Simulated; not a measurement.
# Fe2C: magnetic order and moments

The task, for Fe2C: sweep the held total moment.

A COD entry behind a cell of this session may itself be a prediction, so a difference from it is no test against experiment.

Method: DFT PBE, scalar-relativistic, plane waves, PAW.

## Step 1: The starting structure

Symmetry: Pnnm, No. 58, orthorhombic system. Conventional cell: a = 4.271 Å, b = 4.722 Å, c = 2.835 Å, α = 90.00°, β = 90.00°, γ = 90.00°. Fe (site symmetry m) is surrounded by 3 C at 1.92 to 1.94 Å. C (site symmetry 2/m) is surrounded by 6 Fe at 1.92 to 1.94 Å.

Structure file:

```cif
data_structure
_symmetry_space_group_name_H-M 'P 1'
_symmetry_Int_Tables_number 1
_cell_length_a 4.2710
_cell_length_b 4.7220
_cell_length_c 2.8350
_cell_angle_alpha 90.000
_cell_angle_beta 90.000
_cell_angle_gamma 90.000
_cell_volume 57.18
loop_
_atom_site_label
_atom_site_type_symbol
_atom_site_fract_x
_atom_site_fract_y
_atom_site_fract_z
_atom_site_occupancy
Fe1 Fe 0.25295 0.65875 0.00000 1
Fe2 Fe 0.74705 0.34125 0.00000 1
Fe3 Fe 0.24705 0.15875 0.50000 1
Fe4 Fe 0.75295 0.84125 0.50000 1
C1 C 0.00000 0.00000 0.00000 1
C2 C 0.50000 0.50000 0.50000 1
```

Source of the structure: the Crystallography Open Database. It is taken as it stands there.

## Step 2: The base input

input.yaml

```yaml
crystal:
  lattice:
    - [4.271, 0.0, 0.0]
    - [0.0, 4.722, 0.0]
    - [0.0, 0.0, 2.835]
  atoms:
    - { symbol: Fe, position: [0.25295, 0.65875, 0.0], spin: 1.74 }
    - { symbol: Fe, position: [0.74705, 0.34125, 0.0], spin: 1.74 }
    - { symbol: Fe, position: [0.24705, 0.15875, 0.5], spin: 1.74 }
    - { symbol: Fe, position: [0.75295, 0.84125, 0.5], spin: 1.74 }
    - { symbol: C, position: [0.0, 0.0, 0.0], spin: -0.12 }
    - { symbol: C, position: [0.5, 0.5, 0.5], spin: -0.12 }
basis:
  ecutwfc: 420
kpoints:
  mp_grid: { grid: [8, 8, 12] }
hamiltonian:
  xc: pbe
scf:
  occupations: { method: gaussian, width: 0.1 }
output:
  forces: true
  stress: true
  eigenvalues: true
  populations: true
magnetization:
  spin_polarized: true
```

It was run beforehand and gave: -3070.5935 eV/atom at zero smearing, pressure -1.98 GPa, largest force 0.061 eV/Å, no gap on the mesh, site moments Fe +1.59 (×4), C -0.11 (×2) μB, in 11 SCF cycles and 95 s.

## Step 3: Held total moment set to 0 μB

input.yaml

```yaml
crystal:
  lattice:
    - [4.271, 0.0, 0.0]
    - [0.0, 4.722, 0.0]
    - [0.0, 0.0, 2.835]
  atoms:
    - { symbol: Fe, position: [0.25295, 0.65875, 0.0] }
    - { symbol: Fe, position: [0.74705, 0.34125, 0.0] }
    - { symbol: Fe, position: [0.24705, 0.15875, 0.5] }
    - { symbol: Fe, position: [0.75295, 0.84125, 0.5] }
    - { symbol: C, position: [0.0, 0.0, 0.0] }
    - { symbol: C, position: [0.5, 0.5, 0.5] }
basis:
  ecutwfc: 420
kpoints:
  mp_grid: { grid: [8, 8, 12] }
hamiltonian:
  xc: pbe
scf:
  occupations: { method: gaussian, width: 0.1 }
  lower_state_search: "off"
output:
  forces: true
  stress: true
  eigenvalues: true
magnetization:
  spin_polarized: true
  initial_magnetization: 0.0
  spin_locking: { lock_magnetization: hard }
```

Command:

```sh
$ dft run input.yaml --threads 1 --pin off --max-ram 2560MiB --backend cpu --events-out ev --progress --plain --runs-dir out
```

## Step 4: Held total moment: 2.5 μB

input.yaml: that of step 3 with these lines changed.

```diff
@@ -27,3 +27,3 @@
   spin_polarized: true
-  initial_magnetization: 0.0
+  initial_magnetization: 2.5
   spin_locking: { lock_magnetization: hard }
```

## Step 5: Held total moment set to 5 μB

input.yaml: that of step 4 with these lines changed.

```diff
@@ -27,3 +27,3 @@
   spin_polarized: true
-  initial_magnetization: 2.5
+  initial_magnetization: 5.0
   spin_locking: { lock_magnetization: hard }
```

## Step 6: Held total moment: 7.5 μB

input.yaml: that of step 5 with these lines changed.

```diff
@@ -27,3 +27,3 @@
   spin_polarized: true
-  initial_magnetization: 5.0
+  initial_magnetization: 7.5
   spin_locking: { lock_magnetization: hard }
```

## Step 7: Held total moment: 10 μB

input.yaml: that of step 6 with these lines changed.

```diff
@@ -27,3 +27,3 @@
   spin_polarized: true
-  initial_magnetization: 7.5
+  initial_magnetization: 10.0
   spin_locking: { lock_magnetization: hard }
```

## Step 8: Held total moment set to 12.5 μB

input.yaml: that of step 7 with these lines changed.

```diff
@@ -27,3 +27,3 @@
   spin_polarized: true
-  initial_magnetization: 10.0
+  initial_magnetization: 12.5
   spin_locking: { lock_magnetization: hard }
```

## Step 9: Held total moment set to 15 μB

input.yaml: that of step 8 with these lines changed.

```diff
@@ -27,3 +27,3 @@
   spin_polarized: true
-  initial_magnetization: 12.5
+  initial_magnetization: 15.0
   spin_locking: { lock_magnetization: hard }
```

## Step 10: Held total moment: 17.5 μB

input.yaml: that of step 9 with these lines changed.

```diff
@@ -27,3 +27,3 @@
   spin_polarized: true
-  initial_magnetization: 15.0
+  initial_magnetization: 17.5
   spin_locking: { lock_magnetization: hard }
```

## Step 11: Held total moment: 20 μB

input.yaml: that of step 10 with these lines changed.

```diff
@@ -27,3 +27,3 @@
   spin_polarized: true
-  initial_magnetization: 17.5
+  initial_magnetization: 20.0
   spin_locking: { lock_magnetization: hard }
```

(Steps that only read results are left out.)

**Question.** What does this series show? Wanted: held moment of lowest energy.

As calculated:

| quantity | value |
| --- | --- |
| held moment of lowest energy | 7.50 μB/cell |

What this shows: The energy is lowest at 7.50 μB per cell on this grid, 155 meV/atom under the state without net moment. The pressure climbs by 130.4 GPa from the first to the last point: a larger moment wants a larger cell.

Run times: 10 of the runs behind this (PBE single point; inputs of 6 atoms) took 32 to 95 s of wall time each (median 70 s), on one thread of Arm Neoverse V1. The hosts were shared, so the times are rough. The program was a development build.
